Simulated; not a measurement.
# Chromium, simple cubic under BLYP: from relaxation to bulk modulus

Aim: take chromium in the simple cubic structure, relax it, solve it on a dense k-mesh, then scale the cell to 7 volumes from 88 to 112 % of the relaxed one and try a fit of the equation of state. The start is antiferromagnetic (G-type). The k-meshes are 12×12×12 for the relaxation; 19×19×19 for the dense run; 13×13×13 for the volumes.

This is Cr in the simple cubic structure; at room conditions it is bcc.

Method: DFT BLYP, plane waves (420 eV) with PAW, scalar-relativistic; the PAW data stem from PBE, with regenerated cores.

## 1. The structure to begin with

Symmetry: Pm-3m, No. 221, cubic system. Conventional cell: a = 2.348 Å, b = 2.348 Å, c = 2.348 Å, α = 90.00°, β = 90.00°, γ = 90.00°. Around Cr (site symmetry m-3m) lie 6 Cr at 2.35 Å.

Structure file:

```
Cr
1.0
     0.00000    2.34843    2.34843
     2.34843    0.00000    2.34843
     2.34843    2.34843    0.00000
Cr
2
Direct
  0.00000 0.00000 0.00000
  0.50000 0.50000 0.50000
```

Starting moments (μB): +1.5, -1.5.

## 2. Relaxing cell and atoms

input.yaml

```yaml
crystal:
  lattice:
    - [0.0, 2.3484326893, 2.3484326893]
    - [2.3484326893, 0.0, 2.3484326893]
    - [2.3484326893, 2.3484326893, 0.0]
  atoms:
    - { symbol: Cr, position: [0.0, 0.0, 0.0], spin: 1.5 }
    - { symbol: Cr, position: [0.5, 0.5, 0.5], spin: -1.5 }
hamiltonian:
  xc: blyp
  pseudopotentials:
    kind: paw
    paw:
      Cr: "pseudopotentials/Cr.paw"
basis:
  ecutwfc: 420
  fft_grid_basis: typed
kpoints:
  mp_grid: { grid: [12, 12, 12], shift: [0, 0, 0] }
magnetization:
  spin_polarized: true
scf:
  occupations: { method: fermi_dirac, width: 0.05 }
relax:
  max_steps: 60
  f_tol: 0.01
  cell: {}
```

Log:

```text
Warning: RAYON_NUM_THREADS=2 ignored (pool sized by the plan → 2); use --threads N
Engine: dft, aarch64-unknown-linux-gnu
Pseudopotentials: kind: paw
Pseudopotential: Cr, paw, valence charge 14, recommended cutoff 420 eV (normal), <dir>
Functional definition: BLYP
  parameter beta = 0.0042
  parameter a = 0.04918
  parameter b = 0.132
  parameter c = 0.2533
  parameter d = 0.349
  exchange = b88_x(beta = beta)
  correlation = lyp_c(a = a, b = b, c = c, d = d)
Crystal: 2 atoms, lattice volume = 25.904 Å³
Basis set: ecut = 420 eV, 531 PW (Γ), exchange–correlation on 48×48×48 points (8 copies of the dense FFT grid, shifted against one another)
Bands: 20, of which v1, the nominal top of the filled ones, is band 14 counted from 1 (13 counted from 0)
Symmetry: 48 space group operations
Space group: Fm-3m (ITA 225), of the structure as read, at distance tolerance 3.0e-5 Å
Magnetic group: BNS 225.121 (UNI 1623), of the structure as read, at distance tolerance 3.0e-5 Å
k-points: 72 of 1728
Non-local potential: Cr, projectors of the file, l = 0: 3, l = 1: 2, l = 2: 3, l = 3: 1
PAW form: soft (Blöchl's): semilocal exchange-correlation on the pseudo side does not see the compensation charge
PAW frozen core: Cr, regenerated for the run's functional, and the local potential with it (the file was generated under x = pbe(κ = 0.804, μ = 0.2195149727645171), c = pbe(β = 0.06672455060314922))
PAW one-centre angular grid: Cr, 590 points (default); XC on 64 Gauss nodes
Initial density: superposition of atomic densities (chi_scale 0.1, normalization cell)
Starting moments: Σ|m| = 3 μB on 2 of 2 sites
Starting magnetic order: antiferromagnet; a translation exchanges its spin sublattices: spin-degenerate at every k-point
Initial wavefunctions: pseudopotential atomic-orbital guess
Functional: x = b88, c = lyp
SCF iter   1: F=—  HF=-6770.219334 eV  |F-HF|=—  |Δ(HF+E_count)|=         —  Δρ=8.27e-2 (↑8.27e-2 ↓8.27e-2)  dr2=5.61e0  dr2_m=5.87e-2  M=0.000 μB ∫|m|=2.159 μB  β_m=0.30  ethr=3.10e-3  ⟨swp⟩=3.4  Hψ=5264  notcnv=0
Mixer restart at iter 1: flushing history
preconditioner: auto → Kerker (q_TF=auto, 2.764 Å⁻¹)  [metal: Δε(μ)=0.027 eV  Ē_g=5.125 eV  σ=0.050 eV  W_gap=0.14  n_scr=14 (ndim 8)  ℏωp=25.3 eV  f_vac=0.000  D(μ)=2.72/eV (n_scr^D=26)]
spin=Collinear: Kerker preconditioning applied to the charge; magnetization (m = ρ↑ − ρ↓) channel mixes plain (no charge-response kernel on spin).
SCF iter   2: F=—  HF=-6768.026934 eV  |F-HF|=—  |Δ(HF+E_count)|=    2.19e0  Δρ=4.27e-2 (↑4.27e-2 ↓4.27e-2)  dr2=1.59e0  dr2_m=7.61e-3  M=0.000 μB ∫|m|=2.236 μB  β_m=0.44  ethr=3.10e-3  ⟨swp⟩=2.9  Hψ=3299  notcnv=0  defer=35
SCF iter   3: F=—  HF=-6767.370335 eV  |F-HF|=—  |Δ(HF+E_count)|=   6.57e-1  Δρ=1.25e-2 (↑1.25e-2 ↓1.25e-2)  dr2=7.76e-2  dr2_m=6.59e-4  M=0.000 μB ∫|m|=2.270 μB  β_m=0.67  ethr=3.10e-3  ⟨swp⟩=2.4  Hψ=2458  notcnv=0  defer=36
SCF iter   4: F=—  HF=-6767.467239 eV  |F-HF|=—  |Δ(HF+E_count)|=         —  Δρ=2.40e-2 (↑2.40e-2 ↓2.40e-2)  dr2=2.81e-3  dr2_m=1.35e-1  M=0.000 μB ∫|m|=1.744 μB  β_m=0.67  ethr=2.77e-4  ⟨swp⟩=2.7  Hψ=3132  notcnv=0  defer=25
Mixer restart at iter 4: flushing history
SCF iter   5: F=—  HF=-6767.463915 eV  |F-HF|=—  |Δ(HF+E_count)|=   3.32e-3  Δρ=1.82e-2 (↑1.82e-2 ↓1.82e-2)  dr2=1.29e-3  dr2_m=7.74e-2  M=0.000 μB ∫|m|=1.524 μB  β_m=0.41  ethr=1.00e-5  ⟨swp⟩=2.1  Hψ=2700  notcnv=0  defer=25
SCF iter   6: F=—  HF=-6767.468039 eV  |F-HF|=—  |Δ(HF+E_count)|=   4.12e-3  Δρ=1.39e-2 (↑1.39e-2 ↓1.39e-2)  dr2=2.19e-3  dr2_m=4.47e-2  M=0.000 μB ∫|m|=1.105 μB  β_m=0.53  ethr=4.60e-6  ⟨swp⟩=2.6  Hψ=2834  notcnv=0  defer=25
SCF iter   7: F=—  HF=-6767.464562 eV  |F-HF|=—  |Δ(HF+E_count)|=   3.48e-3  Δρ=1.94e-3 (↑1.94e-3 ↓1.94e-3)  dr2=3.96e-4  dr2_m=6.71e-4  M=0.000 μB ∫|m|=0.674 μB  β_m=0.84  ethr=4.60e-6  ⟨swp⟩=2.6  Hψ=3089  notcnv=0  defer=24
SCF iter   8: F=—  HF=-6767.466978 eV  |F-HF|=—  |Δ(HF+E_count)|=   2.42e-3  Δρ=3.78e-3 (↑3.78e-3 ↓3.78e-3)  dr2=4.74e-4  dr2_m=3.20e-3  M=0.000 μB ∫|m|=0.522 μB  β_m=0.92  ethr=1.42e-6  ⟨swp⟩=2.0  Hψ=2709  notcnv=0  defer=24
SCF iter   9: F=—  HF=-6767.467525 eV  |F-HF|=—  |Δ(HF+E_count)|=   5.47e-4  Δρ=1.25e-3 (↑1.25e-3 ↓1.25e-3)  dr2=7.18e-5  dr2_m=3.44e-4  M=0.000 μB ∫|m|=0.233 μB  β_m=0.96  ethr=1.42e-6  ⟨swp⟩=2.7  Hψ=2960  notcnv=0  defer=24
SCF iter  10: F=—  HF=-6767.467667 eV  |F-HF|=—  |Δ(HF+E_count)|=   1.42e-4  Δρ=5.28e-4 (↑5.28e-4 ↓5.28e-4)  dr2=1.01e-4  dr2_m=2.17e-5  M=0.000 μB ∫|m|=0.058 μB  β_m=0.98  ethr=2.57e-7  ⟨swp⟩=2.7  Hψ=2837  notcnv=0  defer=24
SCF iter  11: F=—  HF=-6767.467596 eV  |F-HF|=—  |Δ(HF+E_count)|=   7.05e-5  Δρ=7.52e-4 (↑7.52e-4 ↓7.52e-4)  dr2=5.95e-6  dr2_m=1.32e-4  M=0.000 μB ∫|m|=0.169 μB  β_m=0.90  ethr=2.57e-7  ⟨swp⟩=2.9  Hψ=3033  notcnv=0  defer=24
SCF iter  12: F=—  HF=-6767.467690 eV  |F-HF|=—  |Δ(HF+E_count)|=   9.35e-5  Δρ=1.05e-4 (↑1.05e-4 ↓1.05e-4)  dr2=2.22e-6  dr2_m=1.52e-6  M=0.000 μB ∫|m|=0.028 μB  β_m=0.82  ethr=2.12e-8  ⟨swp⟩=3.0  Hψ=2960  notcnv=0  defer=24
SCF iter  13: F=—  HF=-6767.467653 eV  |F-HF|=—  |Δ(HF+E_count)|=   3.63e-5  Δρ=8.32e-5 (↑8.32e-5 ↓8.32e-5)  dr2=3.59e-7  dr2_m=1.45e-6  M=0.000 μB ∫|m|=0.014 μB  β_m=0.91  ethr=7.95e-9  ⟨swp⟩=2.1  Hψ=2370  notcnv=0  defer=24
SCF iter  14: F=—  HF=-6767.467654 eV  |F-HF|=—  |Δ(HF+E_count)|=   4.38e-7  Δρ=5.86e-5 (↑5.86e-5 ↓5.86e-5)  dr2=3.66e-8  dr2_m=7.95e-7  M=0.000 μB ∫|m|=0.009 μB  β_m=0.95  ethr=1.28e-9  ⟨swp⟩=3.0  Hψ=2849  notcnv=0  defer=24
SCF iter  15: F=—  HF=-6767.467654 eV  |F-HF|=—  |Δ(HF+E_count)|=   1.37e-7  Δρ=1.58e-5 (↑1.58e-5 ↓1.58e-5)  dr2=2.57e-9  dr2_m=5.86e-8  M=0.000 μB ∫|m|=0.003 μB  β_m=0.98  ethr=1.31e-10  ⟨swp⟩=3.0  Hψ=2822  notcnv=0  defer=24
SCF iter  16: F=—  HF=-6767.467654 eV  |F-HF|=—  |Δ(HF+E_count)|=   1.25e-8  Δρ=3.54e-6 (↑3.54e-6 ↓3.54e-6)  dr2=1.12e-10  dr2_m=2.91e-9  M=0.000 μB ∫|m|=0.001 μB  β_m=0.92  ethr=9.19e-12  ⟨swp⟩=3.0  Hψ=2849  notcnv=0  defer=24
SCF iter  17: F=—  HF=-6767.467654 eV  |F-HF|=—  |Δ(HF+E_count)|=  8.53e-10  Δρ=2.36e-7 (↑2.36e-7 ↓2.36e-7)  dr2=1.57e-11  dr2_m=5.16e-12  M=0.000 μB ∫|m|=0.000 μB  β_m=0.94  ethr=1.00e-12  ⟨swp⟩=3.0  Hψ=2843  notcnv=0  defer=24
SCF iter  18: F=-6767.467654 eV  HF=-6767.467654 eV  |F-HF|=2.73e-12  |Δ(HF+E_count)|=  1.73e-11  Δρ=5.53e-8 (↑5.53e-8 ↓5.53e-8)  dr2=2.26e-12  dr2_m=1.81e-14  M=0.000 μB ∫|m|=0.000 μB  ethr=1.00e-12  ⟨swp⟩=1.0  Hψ=3305  notcnv=0
WARN: the starting moments were not kept: the SCF closed with an absolute magnetisation of 4.7e-6 μB, where they sum to 3 μB in size (2 sites). That is at most 0.1 of that sum. Measured as dr2_m measures the in/out step, that magnetisation stands 1.1e-11 eV from none, at or under the dr2_threshold of 1.0e-7 eV: it is no larger than a step whose dr2_m would equal this threshold. The system may hold no moment; this SCF shows only that its start led to no more than that. To try another start: raise the starting moments (crystal.atoms[].spin, magnetization.per_species, magnetization.initial_magnetization, or on a non-collinear deck that types none of these the spinor_matrix: blocks that start its atoms; where the total moment is fixed, keep their sum and leave initial_magnetization as it is; typed ones take the place of any that the run laid by itself, positive ones on a crystal's lanthanoids without a Hubbard term where scf.initial_density.shell_occupations: [] is typed) or, if the notice of its spin-set hold's release reads "site moments contracting" or "site moments show no strong build", lengthen the hold (scf.mixing.spin_hold: { on: { confirm: 4 } }). Each may lead to a state that holds a moment. A second SCF, from the converged charge density, with the starting moments and any scf.initial_density.shell_occupations laid on it anew, would have followed, and was not run: the deck does not ask for one (magnetization.retry_lost_moments is false, the default). To let it run, set magnetization.retry_lost_moments: true and run the deck again, where that key's refused combinations let it; where memory then withholds it, that run's warning says so.
SCF 1 converged in 18 iterations: F = -6767.467654 eV  dr2 = 2.26e-12
relax step   1: F+E_penalty+E_count = -6767.46765408 eV  Δ(F+E_penalty+E_count) = +0.000e0 eV  max|allowed force component| = 1.401e-45 eV/Å  Δτ_max = 0.0000 Å  P = +4.779 GPa  Ω = 25.904 Å³  (18 SCF iters, dr2 threshold 1.00e-7 eV, accepted)
[... 28 lines left out ...]
relax step   2: F+E_penalty+E_count = -6767.47631918 eV  Δ(F+E_penalty+E_count) = -8.665e-3 eV  max|allowed force component| = 6.966e-46 eV/Å  Δτ_max = 0.0000 Å  P = +1.522 GPa  Ω = 26.359 Å³  energy of the carried Pulay correction = -2.127e-4 eV  (18 SCF iters, dr2 threshold 2.00e-7 eV, accepted)
[... 33 lines left out ...]
relax step   3: F+E_penalty+E_count = -6767.47728598 eV  Δ(F+E_penalty+E_count) = -9.668e-4 eV  max|allowed force component| = 2.779e-45 eV/Å  Δτ_max = 0.0000 Å  P = +0.056 GPa  Ω = 26.577 Å³  energy of the carried Pulay correction = -3.134e-4 eV  (21 SCF iters, dr2 threshold 2.00e-7 eV, accepted)
[... 19 lines left out ...]
relax step   4: F+E_penalty+E_count = -6767.47728360 eV  Δ(F+E_penalty+E_count) = +2.379e-6 eV  max|allowed force component| = 1.737e-46 eV/Å  Δτ_max = 0.0000 Å  P = +0.001 GPa  Ω = 26.585 Å³  energy of the carried Pulay correction = -3.173e-4 eV  (10 SCF iters, dr2 threshold 7.89e-9 eV, accepted)
[... 15 lines left out ...]
relax step   5: F+E_penalty+E_count = -6767.47767591 eV  Δ(F+E_penalty+E_count) = -3.923e-4 eV  max|allowed force component| = 6.946e-46 eV/Å  Δτ_max = 0.0000 Å  P = +0.044 GPa  Ω = 26.585 Å³  stress off target by 4.44e-2 GPa  SCF on the basis re-selected at this cell (its energy is not comparable with the rows above)  (10 SCF iters)
basis re-selected at this cell: Δ(F+E_penalty+E_count) = -3.923e-4 eV, ΔP = +0.044 GPa vs the last step (what re-selecting the basis moved, of the pressure what is left beyond the Pulay correction that the steps carried, after the strain that the cell walked since its last selection, with what the two solves' SCF thresholds leave and, on support functions, any second-order correction that the steps lacked; it is no measure of the basis error at this ecutwfc). This SCF's stress stands 4.44e-2 GPa from its target on what of the cell is left free (relax.cell.stress_tol is 5.00e-2 GPa) and its largest allowed force component is 6.95e-46 eV/Å (relax.f_tol is 1.00e-2 eV/Å): within both
SCF converged after 10 iterations
Magnetization: 0.0000 μB (14.0000 up, 14.0000 down)
Absolute magnetization: 0.0001 μB (∫|ρ↑−ρ↓|)
Spin contamination: 0.0000 ħ² per cell (⟨S²⟩ above its minimum at these occupations)
Per-site moments (μB) at R_I (Å): [(3.61913225684073e-5, 0.977148339016256), (-3.61913225684073e-5, 0.977148339016256)]
Free energy (F): -6767.477676 eV
Harris-Foulkes:  -6767.477676 eV  (|F-HF|=9.09e-13)
Internal energy: -6767.452105 eV  (E = F + TS)
E sigma→0 (E₀):  -6767.464890 eV
Entropy (-TS):   -0.025571 eV (-12.786 meV/atom)
Fermi energy:    16.988085 eV
--- Per-component energies (eV) ---
  E_band       = -348.979148
  E_kinetic    = 688.972298
  E_local      = -2736.887935  (includes V_loc(G=0)·N_el)
  E_nonlocal   = 162.708061
  E_hartree    = 1185.550815
  E_xc         = -274.873806
  E_vxc        = -349.567033  (∫ρ·V_xc dr)
  E_paw        = -2412.488624  (= ΣΔE_a)
  E_vpaw       = -485.306797  (= ΣTr[D̂ρ^β])
  E_aug_tail   = 0.000594  (compensation charges beyond the density's cutoff)
  E_ewald      = -3380.463088
  E_core_change = 0.029581  (= ΣΔE_core)
  E_smearing   = -0.025571  (= −TS)
  E_closure    = -0.000000  (closes the sum)
  Σ components = -6767.477676   (vs F -6767.477676, Δ=0.00e0)
--- Forces (eV/Å), atoms counted from 1 ---
  atom   1  Cr    -0.00000000    -0.00000000    -0.00000000
  atom   2  Cr     0.00000000    -0.00000000     0.00000000
  max |Σ_I F_I| component: 3.08e-29 eV/Å
--- Stress (GPa, compression-positive) ---
        0.044408      -0.000000      -0.000000
       -0.000000       0.044408      -0.000000
       -0.000000      -0.000000       0.044408
  P = ⅓ Tr σ = 0.0444 GPa (0.444 kbar)
--- Relaxed structure (4 steps of the walk, 4 accepted, 1 SCFs on fresh bases) ---
  F+E_penalty+E_count = -6767.47767591 eV   max|allowed force component| = 6.946e-46 eV/Å   (the final SCF, on the basis selected at the relaxed cell)
  cell:  # Å, volume = 26.5852 Å³
    - [6.372464957973966e-34, 2.3688444582212265, 2.3688444582212265]
    - [2.3688444582212265, 4.560357969441553e-33, 2.3688444582212265]
    - [2.3688444582212265, 2.3688444582212265, 3.516131694383405e-33]
  atoms:
    - { symbol: Cr, position: [0.0, 0.0, 0.0] }
    - { symbol: Cr, position: [0.5, 0.5, 0.5] }
```

Run time: 13 s. Hardware: 2 threads of Arm Neoverse V1, shared host; peak memory 0.36 GiB.

The steps of the relaxation:

```tsv
step	energy change (meV/atom)	largest force (eV/Å)	pressure (GPa)	volume (Å³/atom)
1	0.00	0.0000	4.78	12.952
2	-4.33	0.0000	1.52	13.179
3	-4.82	0.0000	0.06	13.288
4	-4.81	0.0000	0.00	13.293
5	-5.01	0.0000	0.04	13.293
```

Steps that repeat a cell are solved on a basis chosen anew, so their changes of energy are no gain of the relaxation.

The cell of the run, before and after:

|  | before | after | change |
| --- | --- | --- | --- |
| a (Å) | 3.321 | 3.350 | +0.9 % |
| b (Å) | 3.321 | 3.350 | +0.9 % |
| c (Å) | 3.321 | 3.350 | +0.9 % |
| volume (Å³/atom) | 12.952 | 13.293 | +2.6 % |
| shortest distance (Å) | 2.348 | 2.369 | +0.9 % |
| space group (spins left aside) | Pm-3m | Pm-3m | same |

## 3. Dense single point

input.yaml

```yaml
crystal:
  lattice:
    - [0.0, 2.3688444582, 2.3688444582]
    - [2.3688444582, 0.0, 2.3688444582]
    - [2.3688444582, 2.3688444582, 0.0]
  atoms:
    - { symbol: Cr, position: [0.0, 0.0, 0.0], spin: 1.5 }
    - { symbol: Cr, position: [0.5, 0.5, 0.5], spin: -1.5 }
hamiltonian:
  xc: blyp
  pseudopotentials:
    kind: paw
    paw:
      Cr: "pseudopotentials/Cr.paw"
basis:
  ecutwfc: 420
  fft_grid_basis: typed
kpoints:
  mp_grid: { grid: [19, 19, 19], shift: [0, 0, 0] }
magnetization:
  spin_polarized: true
scf:
  occupations: { method: fermi_dirac, width: 0.05 }
```

Log (excerpt; [...] marks lines left out):

```text
Warning: RAYON_NUM_THREADS=2 ignored (pool sized by the plan → 2); use --threads N
[...]
[... 3 set-up lines as earlier in the session ...]
[...]
Crystal: 2 atoms, lattice volume = 26.585 Å³
Basis set: ecut = 420 eV, 531 PW (Γ), exchange–correlation on 48×48×48 points (8 copies of the dense FFT grid, shifted against one another)
Bands: 20, of which v1, the nominal top of the filled ones, is band 14 counted from 1 (13 counted from 0)
[... 2 set-up lines as earlier in the session ...]
Magnetic group: BNS 225.121 (UNI 1623), of the structure as read, at distance tolerance 3.0e-5 Å
k-points: 220 of 6859
[...]
Starting moments: Σ|m| = 3 μB on 2 of 2 sites
Starting magnetic order: antiferromagnet; a translation exchanges its spin sublattices: spin-degenerate at every k-point
[...]
an SCF towards Hund's moment on open shells that bore less, with the run's symmetry operations kept and the antiferromagnet's anti-translation given up, reached no lower state that the run goes on to. This is no proof of a minimum
WARN: the starting moments were not kept: the SCF closed with an absolute magnetisation of 4.0e-4 μB, where they sum to 3 μB in size (2 sites). That is at most 0.1 of that sum. Measured as dr2_m measures the in/out step, that magnetisation stands 8.2e-8 eV from none, at or under the [...]
SCF converged after 18 iterations
Magnetization: 0.0000 μB (14.0000 up, 14.0000 down)
Absolute magnetization: 0.0004 μB (∫|ρ↑−ρ↓|, with the PAW one-centre terms)
Spin contamination: 0.0000 ħ² per cell (⟨S²⟩ above its minimum at these occupations)
Per-site moments (μB) at R_I (Å): [(0.00018532942371951607, 0.9771483390075), (-0.00018532942371951607, 0.9771483390075)]
Free energy (F): -6767.476720 eV
[...]
E sigma→0 (E₀):  -6767.464442 eV
Entropy (-TS):   -0.024555 eV (-12.277 meV/atom)
Fermi energy:    16.983586 eV
[...]
--- Band table (eV; the first three rows and the last of 440) ---
[... band rows left out ...]
[...]
```

It took 63 s on 2 threads of Arm Neoverse V1, shared host; peak memory 0.91 GiB.

## 4. Equation of state: 88 %

input.yaml

```yaml
crystal:
  lattice:
    - [0.0, 2.2700256751, 2.2700256751]
    - [2.2700256751, 0.0, 2.2700256751]
    - [2.2700256751, 2.2700256751, 0.0]
  atoms:
    - { symbol: Cr, position: [0.0, 0.0, 0.0], spin: 1.5 }
    - { symbol: Cr, position: [0.5, 0.5, 0.5], spin: -1.5 }
hamiltonian:
  xc: blyp
  pseudopotentials:
    kind: paw
    paw:
      Cr: "pseudopotentials/Cr.paw"
basis:
  ecutwfc: 420
  fft_grid_basis: typed
kpoints:
  mp_grid: { grid: [13, 13, 13], shift: [0, 0, 0] }
magnetization:
  spin_polarized: true
scf:
  occupations: { method: fermi_dirac, width: 0.05 }
  lower_state_search: "off"
output:
  stress: true
```

Log (excerpt; [...] marks lines left out):

```text
Warning: RAYON_NUM_THREADS=2 ignored (pool sized by the plan → 2); use --threads N
[...]
[... 3 set-up lines as earlier in the session ...]
[...]
Crystal: 2 atoms, lattice volume = 23.395 Å³
Basis set: ecut = 420 eV, 459 PW (Γ), exchange–correlation on 48×48×48 points (8 copies of the dense FFT grid, shifted against one another)
Bands: 20, of which v1, the nominal top of the filled ones, is band 14 counted from 1 (13 counted from 0)
[... 1 set-up line as earlier in the session ...]
Space group: Fm-3m (ITA 225), of the structure as read, at distance tolerance 2.9e-5 Å
Magnetic group: BNS 225.121 (UNI 1623), of the structure as read, at distance tolerance 2.9e-5 Å
k-points: 84 of 2197
[...]
Starting moments: Σ|m| = 3 μB on 2 of 2 sites
Starting magnetic order: antiferromagnet; a translation exchanges its spin sublattices: spin-degenerate at every k-point
[...]
SCF iter  26: F=-6767.223329 eV  HF=-6767.223329 eV  |F-HF|=4.73e-11  |Δ(HF+E_count)|=   2.19e-9  Δρ=4.06e-7 (↑4.06e-7 ↓4.06e-7)  dr2=8.31e-11  dr2_m=1.40e-12  M=0.000 μB ∫|m|=0.000 μB  ethr=1.00e-12  ⟨swp⟩=1.0  Hψ=5110  notcnv=0
WARN: the starting moments were not kept: the SCF closed with an absolute magnetisation of 1.5e-5 μB, where they sum to 3 μB in size (2 sites). That is at most 0.1 of that sum. Measured as dr2_m measures the in/out step, that magnetisation stands 1.2e-10 eV from none, at or under the [...]
SCF converged after 26 iterations
Magnetization: 0.0000 μB (14.0000 up, 14.0000 down)
Absolute magnetization: 0.0000 μB (∫|ρ↑−ρ↓|, with the PAW one-centre terms)
Spin contamination: 0.0000 ħ² per cell (⟨S²⟩ above its minimum at these occupations)
Per-site moments (μB) at R_I (Å): [(-7.133127879029722e-6, 0.93638559097875), (7.133127879029722e-6, 0.93638559097875)]
Free energy (F): -6767.223329 eV
[...]
E sigma→0 (E₀):  -6767.213323 eV
Entropy (-TS):   -0.020012 eV (-10.006 meV/atom)
Fermi energy:    19.697523 eV
[...]
--- Stress (GPa, compression-positive) ---
       28.336784       0.000000      -0.000000
       -0.000000      28.336784      -0.000000
        0.000000       0.000000      28.336784
  P = ⅓ Tr σ = 28.3368 GPa (283.368 kbar)
```

Wall time 3.8 s (2 threads of Arm Neoverse V1, shared host); peak memory 0.31 GiB.

(Continued in part 2 of 2.)
